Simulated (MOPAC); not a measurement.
# Be2O2 ((BeO)2 ring): levels of theory compared

Wanted: a comparison of 4 runs (PM3, PM6, PM6-D3H4, PM7) of Be2O2 ((BeO)2 ring). 

The results are computed with MOPAC 23.2.5.

3 further runs of the same task are left out: 1 that didn't finish, 2 set aside as unsound or not needed.

## (1) The system as given

Be2O2: 4 atoms, total charge 0, spin state singlet. The shape comes from GFN2-xTB, which is rough for such elements, and wasn't checked as a minimum.

Bond lengths: Be1–O2 1.504 Å, O2–Be3 1.504 Å, Be1–O4 1.504 Å, Be3–O4 1.505 Å. Angles: Be1–O2–Be3 74.2°, O2–Be1–O4 105.8°, O2–Be3–O4 105.7°, Be1–O4–Be3 74.2°.

## (2) Energy and gradient at PM3 (run 1)

calc.py

```python
from ase.calculators.mopac import MOPAC
from ase import Atoms

atoms = Atoms(
    ['Be', 'O', 'Be', 'O'],
    positions=[
        [-0.455680, -0.504710, -0.601320],
        [1.035230, -0.325600, -0.511090],
        [0.455870, 0.504690, 0.601620],
        [-1.035430, 0.325610, 0.510790],
    ],
)
calc = MOPAC(label="job", method="PM3", task="1SCF GRADIENTS BONDS MULLIK THREADS=1 AUX(PRECISION=6)", charge=0)
atoms.calc = calc
energy = atoms.get_potential_energy()
print("energy / eV: %.6f" % energy)
print("forces (eV/A):")
for sym, f in zip(atoms.get_chemical_symbols(), atoms.get_forces()):
    print(f"{sym:2s} {f[0]:10.5f} {f[1]:10.5f} {f[2]:10.5f}")
print("dipole (e A):", atoms.get_dipole_moment().round(4))
```

Started as:

```sh
$ export ASE_MOPAC_COMMAND="mopac PREFIX.mop > /dev/null 2>&1"
$ python calc.py
```

The program printed:

```text
energy / eV: -4.017044
forces (eV/A):
Be   -0.39015   -0.43661   -0.52129
O     1.32794   -0.41611   -0.65224
Be    0.38169    0.43160    0.51393
O    -1.31947    0.42113    0.65960
dipole (e A): [0.0004 0.     0.0006]
```

The calculator wrote job.mop:

```
PM3 1SCF GRADIENTS BONDS MULLIK THREADS=1 AUX(PRECISION=6) DISP RELSCF=0.0001 
Title: ASE calculation

 Be -0.45568 1 -0.50471 1 -0.60132 1
 O  1.03523 1 -0.3256 1 -0.51109 1
 Be 0.45587 1 0.50469 1 0.60162 1
 O  -1.03543 1 0.32561 1 0.51079 1
```

Wall time 0.16 s (1 thread of Arm Neoverse V2, shared host).

## (3) Energy and gradient at PM6 (run 2)

calc.mop

```
PM6 1SCF BONDS GRADIENTS DISP AUX(PRECISION=6) THREADS=1
(BeO)2 ring, PM6

Be    -0.455680 1    -0.504710 1    -0.601320 1
O      1.035230 1    -0.325600 1    -0.511090 1
Be     0.455870 1     0.504690 1     0.601620 1
O     -1.035430 1     0.325610 1     0.510790 1
```

Started as:

```sh
$ mopac calc.mop
```

calc.out:

```text
MOPAC v23.2.5
PM6 CALCULATION RESULTS
[...]
           Empirical Formula: O2 Be2  =     4 atoms
      MOLECULAR POINT GROUP   :   D2h
[...]
     SCF FIELD WAS ACHIEVED
[...]
                              SUM =       -108.15132 KCAL/MOL = FINAL HEAT OF FORMATION
          TOTAL ENERGY            =       -641.12002 EV
          ELECTRONIC ENERGY       =      -1195.67249 EV
          CORE-CORE REPULSION     =        554.55247 EV
          COSMO AREA              =         91.07 SQUARE ANGSTROMS
          COSMO VOLUME            =         77.94 CUBIC ANGSTROMS
          GRADIENT NORM           =         44.20127          =       22.10063 PER ATOM
          IONIZATION POTENTIAL    =         10.451773 EV
          HOMO LUMO ENERGIES (EV) =        -10.452  0.965
          NO. OF FILLED LEVELS    =          8
          MOLECULAR WEIGHT        =         50.0232         POINT GROUP:  D2h
[...]
              NET ATOMIC CHARGES AND DIPOLE CONTRIBUTIONS
  ATOM NO.   TYPE          CHARGE      No. of ELECS.   s-Pop       p-Pop
    1         Be           0.774040        1.2260     0.41207     0.81389
    2          O          -0.774167        6.7742     1.73525     5.03891
    3         Be           0.774337        1.2257     0.41196     0.81370
    4          O          -0.774210        6.7742     1.73531     5.03890
 DIPOLE           X         Y         Z       TOTAL
 POINT-CHG.     0.002     0.001     0.003     0.004
 HYBRID         0.000    -0.000     0.001     0.001
 SUM            0.003     0.000     0.004     0.004
[...]
 * JOB ENDED NORMALLY *
[...]
```

It took 0.02 s on 1 thread of Arm Neoverse V2, shared host.

Run 3 isn't shown in full; the table further down has it.

## (4) Energy and forces at PM7 (run 4)

job.mop

```
PM7 1SCF DISP GRADIENTS BONDS AUX(PRECISION=9) THREADS=1
(BeO)2 ring, PM7

Be -0.455680 1 -0.504710 1 -0.601320 1
O 1.035230 1 -0.325600 1 -0.511090 1
Be 0.455870 1 0.504690 1 0.601620 1
O -1.035430 1 0.325610 1 0.510790 1
```

Started as:

```sh
$ mopac job.mop
```

job.out:

```text
MOPAC v23.2.5
PM7 CALCULATION RESULTS
[...]
           Empirical Formula: O2 Be2  =     4 atoms
      MOLECULAR POINT GROUP   :   D2h
[...]
     SCF FIELD WAS ACHIEVED
[...]
                              SUM =       -114.19888 KCAL/MOL = FINAL HEAT OF FORMATION
          TOTAL ENERGY            =       -649.18440 EV
          ELECTRONIC ENERGY       =      -1250.18746 EV
          CORE-CORE REPULSION     =        601.00307 EV
          COSMO AREA              =         91.07 SQUARE ANGSTROMS
          COSMO VOLUME            =         77.94 CUBIC ANGSTROMS
          GRADIENT NORM           =         39.66726          =       19.83363 PER ATOM
          IONIZATION POTENTIAL    =         10.533070 EV
          HOMO LUMO ENERGIES (EV) =        -10.533  0.650
          NO. OF FILLED LEVELS    =          8
          MOLECULAR WEIGHT        =         50.0232         POINT GROUP:  D2h
[...]
              NET ATOMIC CHARGES AND DIPOLE CONTRIBUTIONS
  ATOM NO.   TYPE          CHARGE      No. of ELECS.   s-Pop       p-Pop
    1         Be           0.813880        1.1861     0.36583     0.82029
    2          O          -0.814027        6.8140     1.85206     4.96197
    3         Be           0.814205        1.1858     0.36577     0.82003
    4          O          -0.814058        6.8141     1.85209     4.96197
 DIPOLE           X         Y         Z       TOTAL
 POINT-CHG.     0.002     0.001     0.003     0.004
 HYBRID         0.000    -0.000     0.000     0.000
 SUM            0.003     0.000     0.004     0.004
[...]
 * JOB ENDED NORMALLY *
[...]
```

It took 0.02 s on 1 thread of Arm Neoverse V2, shared host.

## (5) The series

```tsv
run	level	keywords	partner	heat of formation (kcal/mol)	dipole moment (D)	HOMO energy (eV)	LUMO energy (eV)	wall time
1	PM3	BONDS MULLIK	other method	-92.64	0.00	-10.15	-1.42	0.16 s
2	PM6	BONDS DISP	base	-108.15	0.00	-10.45	0.96	0.02 s
3	PM6-D3H4	BONDS DISP	base	-108.15	0.00	-10.45	0.96	0.04 s
4	PM7	BONDS DISP	base	-114.20	0.00	-10.53	0.65	0.02 s
```

## (6) Summary of results

| quantity | value |
| --- | --- |
| run 4: total energy | -23.85709 Eh |
| run 4: dipole moment | 0.00 D |
| run 4: HOMO energy | -10.53 eV |
| run 4: LUMO energy | 0.65 eV |
| run 4: HOMO–LUMO gap | 11.18 eV |
| run 4: dispersion energy | -0.03 kJ/mol |
| run 4: heat of formation at this unrelaxed shape | -114.2 kcal/mol |
| run 4: largest force on an atom | 0.995 eV/Å |

What this shows: The HOMO–LUMO gap runs from 8.73 eV (PM3) to 11.42 eV (PM6). Force-field and semi-empirical energies have zeros of their own, so their totals don't compare. All runs together took 0.24 s, the longest 0.16 s.
